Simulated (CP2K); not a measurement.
# Ga2N2H6 (SMILES [NH2][GaH][NH][GaH2]): GFN1-xTB, part 2 of 2

CP2K 2026.2. The steps go on from the part before.

## Step 3: The distorted shape

The input, run.inp:

```
&GLOBAL
    PROJECT_NAME run
    RUN_TYPE ENERGY_FORCE
    PRINT_LEVEL MEDIUM
&END GLOBAL

&FORCE_EVAL
    METHOD QS
    &DFT
        &QS
            METHOD XTB
            EPS_DEFAULT 1.0E-10
            &XTB
                GFN_TYPE 1
                CHECK_ATOMIC_CHARGES F
            &END XTB
        &END QS
        &POISSON
            PERIODIC NONE
            POISSON_SOLVER ANALYTIC
        &END POISSON
        &SCF
            SCF_GUESS ATOMIC
            EPS_SCF 1.0E-06
            MAX_SCF 40
            &OT
                MINIMIZER DIIS
                PRECONDITIONER FULL_ALL
            &END OT
            &OUTER_SCF
                EPS_SCF 1.0E-06
                MAX_SCF 8
            &END OUTER_SCF
        &END SCF
        &PRINT
            &MOMENTS
                PERIODIC F
                REFERENCE COM
                MAX_MOMENT 1
            &END MOMENTS
            &MO_CUBES
                NLUMO 3
                NHOMO -1
                WRITE_CUBE F
            &END MO_CUBES
            &HIRSHFELD OFF
            &END HIRSHFELD
        &END PRINT
    &END DFT
    &SUBSYS
        &CELL
            ABC 16.7 15.5 16.8
            PERIODIC NONE
        &END CELL
        &COORD
            N     -1.590570     0.550859    -1.275038
            Ga    -0.283749    -0.736541    -1.112204
            N      0.898806    -0.638936     0.290898
            Ga     1.149957     0.462102     1.733159
            H     -1.756934     1.221587    -0.566979
            H     -2.369375     0.510039    -1.943988
            H     -0.112580    -1.896455    -2.126103
            H      1.614750    -1.364013     0.205689
            H      0.157214     1.626735     2.008330
            H      2.319804     0.192355     2.668215
        &END COORD
        &TOPOLOGY
            &CENTER_COORDINATES
            &END CENTER_COORDINATES
        &END TOPOLOGY
    &END SUBSYS
    &PRINT
        &FORCES ON
        &END FORCES
    &END PRINT
&END FORCE_EVAL
```

Command:

```console
$ OMP_NUM_THREADS=1 cp2k.psmp -i run.inp -o run.out
```

What it wrote:

```text
CP2K| version string:                                       CP2K version 2026.2
 CP2K| Input file name                                                   run.inp

 GLOBAL| Basis set file name                                           BASIS_SET
 GLOBAL| Potential file name                                           POTENTIAL
 GLOBAL| Coordinate file name                                      __STD_INPUT__
 GLOBAL| Method name                                                        CP2K
 GLOBAL| Project name                                                        run
 GLOBAL| Run type                                                   ENERGY_FORCE
 GLOBAL| FFT library                                                       FFTW3
 GLOBAL| Diagonalization library                                       ScaLAPACK
 GLOBAL| Global print level                                               MEDIUM
 GLOBAL| Total number of message passing processes                             1
 GLOBAL| Number of threads for this process                                    1
 GLOBAL| CPU model name                                                  UNKNOWN

 CELL| Volume [angstrom^3]:                                          4348.680000
 CELL| Vector a [angstrom]:      16.700     0.000     0.000   |a| =    16.700000
 CELL| Vector b [angstrom]:       0.000    15.500     0.000   |b| =    15.500000
 CELL| Vector c [angstrom]:       0.000     0.000    16.800   |c| =    16.800000
 CELL| Angle (b,c), alpha [degree]:                                    90.000000
 CELL| Angle (a,c), beta  [degree]:                                    90.000000
 CELL| Angle (a,b), gamma [degree]:                                    90.000000
 CELL| Numerically orthorhombic:                                             YES
 CELL| Periodicity                                                          NONE

 GENERATE|  Preliminary Number of Bonds generated:                             0
 GENERATE|  Achieved consistency in connectivity generation.

 xTB| Parameter file                                             xTB1_parameters
 xTB| Basis expansion STO-NG                                                   6
 xTB| Basis expansion STO-NG for Hydrogen                                      4
 xTB| Repulsive pair potential accuracy                               0.1000E-09
 xTB| Repulsive enhancement factor                                      0.000000
 xTB| Halogen interaction potential                                            T
 xTB| Halogen interaction potential cutoff radius                         20.000
 xTB| Nonbonded interactions                                                   F
 xTB| vdW potential type:                                              DFTD3(BJ)
 xTB| D3 Dispersion: Parameter                                         dftd3.dat
 xTB| Huckel constants ks kp kd                        1.850     2.250     2.000
 xTB| Huckel constants ksp k2sh                                  2.080     2.850
 xTB| Mataga-Nishimoto exponent                                            2.000
 xTB| Repulsion potential exponent                                         1.500
 xTB| Coordination number scaling kcn(s) kcn(p) kc     0.006    -0.003    -0.005
 xTB| Electronegativity scaling                                           -0.007
 xTB| Halogen potential scaling kxr kx2                          1.300     0.440
 xTB| SCC mixer:                                                       AUTO
 xTB| tblite accuracy:                                                 1.000E+00
 xTB| tblite SCC mixer damping:                                            0.400
 xTB| tblite SCC mixer iterations:                                           250
 xTB| tblite SCC mixer memory:                                               250
 xTB| tblite SCC mixer solver:                                         GVD
 xTB| tblite SCC mixer omega0:                                         1.000E-02
 xTB| tblite SCC mixer min weight:                                     1.000E+00
 xTB| tblite SCC mixer max weight:                                     1.000E+05
 xTB| tblite SCC mixer weight factor:                                  1.000E-02

 vdW POTENTIAL|                                                   Pair Potential
 vdW POTENTIAL|          DFT-D3 (Version 3.1)
 vdW POTENTIAL|          Potential Form: S. Grimme et al, JCP 132: 154104 (2010)
 vdW POTENTIAL|          BJ Damping: S. Grimme et al, JCC 32: 1456 (2011)
 vdW POTENTIAL|          Cutoff Radius [Bohr]:                             15.00
 vdW POTENTIAL|          s6 Scaling Factor:                               1.0000
 vdW POTENTIAL|          a1 Damping Factor:                               0.6300
 vdW POTENTIAL|          s8 Scaling Factor:                               2.4000
 vdW POTENTIAL|          a2 Damping Factor:                               5.0000
 vdW POTENTIAL|          Cutoff for CN calculation:                   0.1000E-05

 ATOMIC KIND INFORMATION

  1. Atomic kind: N                                     Number of atoms:       2

     Orbital Basis Set                                           Nitrogen_STO-6G

       Number of orbital shell sets:                                           2
       Number of orbital shells:                                               2
       Number of primitive Cartesian functions:                               12
       Number of Cartesian basis functions:                                    4
       Number of spherical basis functions:                                    4
       Norm type:                                                              2

[... 113 lines left out ...]
  Step     Update method      Time    Convergence         Total energy    Change
[... 9 lines left out ...]
  Core Hamiltonian energy:                                    -12.42172343468185
  Repulsive potential energy:                                   0.10090471791846
  Electronic energy:                                            0.04580321195853
  DFTB3 3rd order energy:                                       0.00663594374304
  Dispersion energy:                                           -0.00273987325466
[... 2 lines left out ...]
  Total energy:                                               -12.27111943431648

  outer SCF iter =    1 RMS gradient =   0.28E-02 energy =        -12.2711194343

  ----------------------------------- OT ---------------------------------------
  Minimizer      : DIIS                : direct inversion
                                         in the iterative subspace
                                         using   7 DIIS vectors
                                         safer DIIS on
  Preconditioner : FULL_ALL            : diagonalization, state selective
  Precond_solver : DEFAULT
  stepsize       :    0.15000000                  energy_gap     :    0.08000000
  eps_taylor     :   0.10000E-15                  max_taylor     :             4
  ----------------------------------- OT ---------------------------------------

  Step     Update method      Time    Convergence         Total energy    Change
  ------------------------------------------------------------------------------
     1 OT DIIS     0.15E+00    0.0     0.00877128       -12.2704977122  6.22E-04
     2 OT DIIS     0.15E+00    0.0     0.00875068       -12.2712238046 -7.26E-04
     3 OT DIIS     0.15E+00    0.0     0.00153383       -12.2723502047 -1.13E-03
[... 4 lines of this table left out ...]
     8 OT DIIS     0.15E+00    0.0     0.00000081       -12.2724416434 -8.81E-10

  *** SCF run converged in     8 steps ***

  Core Hamiltonian energy:                                    -12.42408980778873
  Repulsive potential energy:                                   0.10090471791846
  Electronic energy:                                            0.04656457585879
  DFTB3 3rd order energy:                                       0.00691874386192
  Dispersion energy:                                           -0.00273987325466
  Correction for halogen bonding:                               0.00000000000000

  Total energy:                                               -12.27244164340422

  outer SCF iter =    2 RMS gradient =   0.81E-06 energy =        -12.2724416434
  outer SCF loop converged in   2 iterations or   48 steps

 MULLIKEN POPULATION ANALYSIS

  # Atom   Element   Kind        Atomic population                    Net charge
       1     N          1                 5.565882                     -0.565882
       3     N          1                 5.529432                     -0.529432
       2     Ga         2                 2.545966                      0.454034
[... 6 lines of this table left out ...]
      10     H          3                 1.119256                     -0.119256
 # Total charge                          22.000000                     -0.000000

 TB_DIPOLE| Dipole type                                             non-periodic
 TB_DIPOLE| Ref. Point [Bohr]      16.37668507      14.68157312      15.68557623
 TB_DIPOLE| Moment [a.u.]          -0.04884847      -0.09154362      -0.02793671
 TB_DIPOLE| Moment [Debye]         -0.12416042      -0.23268065      -0.07100804
 TB_DIPOLE| Derivative [a.u.]       0.00000000       0.00000000       0.00000000

 -------------------------------------------------------------------------------
 ----                             MULTIGRID INFO                            ----
 -------------------------------------------------------------------------------
 total grid count     :          2162              cutoff [a.u.]            1.00

 PW_GRID| Information for grid number                                          2
 PW_GRID| Cutoff [a.u.]                                                      1.0
 PW_GRID| spherical cutoff:                                                   NO
 PW_GRID|   Bounds   1             -7       7                Points:          15
 PW_GRID|   Bounds   2             -7       7                Points:          15
 PW_GRID|   Bounds   3             -7       7                Points:          15
 PW_GRID| Volume element (a.u.^3)   8.695         Volume (a.u.^3)     29346.3476
 PW_GRID| Grid span                                                    FULLSPACE

 POISSON| Solver                                                        ANALYTIC
 POISSON| Periodicity                                                       NONE

  Eigenvalues of the occupied subspace spin            1
 ---------------------------------------------
      -0.70990218     -0.69389289     -0.54517977     -0.52983655
      -0.51888325     -0.47481464     -0.44399977     -0.43377804
      -0.40635510     -0.39390270     -0.37531075
 Fermi Energy [eV] :  -10.212725

 ENERGY| Total FORCE_EVAL ( QS ) energy [hartree]            -12.272441643422599

 FORCES| Atomic forces [hartree/bohr]
 FORCES|   Atom     x               y               z               |f|
 FORCES|      1 -5.70042359E-03 -1.32623853E-02 -2.20015859E-02   2.63145487E-02
 FORCES|      2 -5.15401870E-03 -7.70274211E-03 -1.13349006E-02   1.46415886E-02
 FORCES|      3  7.97575433E-03 -4.80069435E-03  1.23878674E-03   9.39116159E-03
[... 7 lines of this table left out ...]
 FORCES| Sum    -2.28116137E-16  1.47668336E-16 -4.42354486E-17
 FORCES| Total atomic force                                       2.75317425E-16

 MEMORY| Estimated peak process memory [MiB]                                 154

 -------------------------------------------------------------------------------
 ----                             MULTIGRID INFO                            ----
 -------------------------------------------------------------------------------
 total grid count     :         10630              cutoff [a.u.]            1.00

 -------------------------------------------------------------------------------
 -                                                                             -
 -                                T I M I N G                                  -
 -                                                                             -
 -------------------------------------------------------------------------------
 SUBROUTINE                       CALLS  ASD         SELF TIME        TOTAL TIME
                                MAXIMUM       AVERAGE  MAXIMUM  AVERAGE  MAXIMUM
 CP2K                                 1  1.0    0.007    0.007    0.733    0.733
 qs_forces                            1  2.0    0.000    0.000    0.615    0.615
 qs_energies                          1  3.0    0.000    0.000    0.611    0.611
 scf_env_do_scf                       1  4.0    0.000    0.000    0.594    0.594
 scf_env_do_scf_inner_loop           48  5.0    0.003    0.003    0.577    0.577
 qs_scf_new_mos                      48  6.0    0.000    0.000    0.533    0.533
 qs_scf_loop_do_ot                   48  7.0    0.000    0.000    0.533    0.533
 ot_scf_mini                         48  8.0    0.001    0.001    0.510    0.510
 dbcsr_multiply_generic            1160 11.2    0.030    0.030    0.471    0.471
 ot_mini                             48  9.0    0.000    0.000    0.347    0.347
 qs_ot_get_derivative                48 10.0    0.000    0.000    0.270    0.270
 make_m2s                          2320 12.2    0.014    0.014    0.194    0.194
 qs_ot_get_derivative_diag           39 11.0    0.001    0.001    0.163    0.163
 multiply_cannon                   1160 12.2    0.076    0.076    0.134    0.134
 make_images                       2320 13.2    0.038    0.038    0.110    0.110
 -------------------------------------------------------------------------------

 -------------------------------------------------------------------------------
```

Wall time 1.1 s (1 thread of Arm Neoverse N1, shared host); peak memory 0.15 GiB.

## Step 4: Outcome

This closing draws on all 2 parts.

At GFN1-xTB:

| quantity | value |
| --- | --- |
| first shape: total energy | -12.27308 Eh |
| first shape: dipole moment (from atomic charges alone) | 0.45 D |
| first shape: HOMO energy | -10.25 eV |
| first shape: dispersion energy | -7.20 kJ/mol |
| first shape: largest force on an atom | 0.924 eV/Å |
| distorted shape: total energy | -12.27244 Eh |
| distorted shape: dipole moment (from atomic charges alone) | 0.27 D |
| distorted shape: HOMO energy | -10.21 eV |
| distorted shape: dispersion energy | -7.19 kJ/mol |
| distorted shape: largest force on an atom | 1.353 eV/Å |
| energy change with the atoms displaced | 0.017 eV |

What this shows: With the atoms displaced the energy rises by 0.02 eV (0.4 kcal/mol). The first shape isn't relaxed at this level, so the change isn't measured from a minimum. The largest force (first shape) is 0.92 eV/Å: the shape isn't a stationary point for this species at this level. The dipole (first shape) comes from point charges on the atoms alone, without atomic dipoles, so it is partial. The dipole (distorted shape) comes from point charges on the atoms alone, without atomic dipoles, so it is partial.
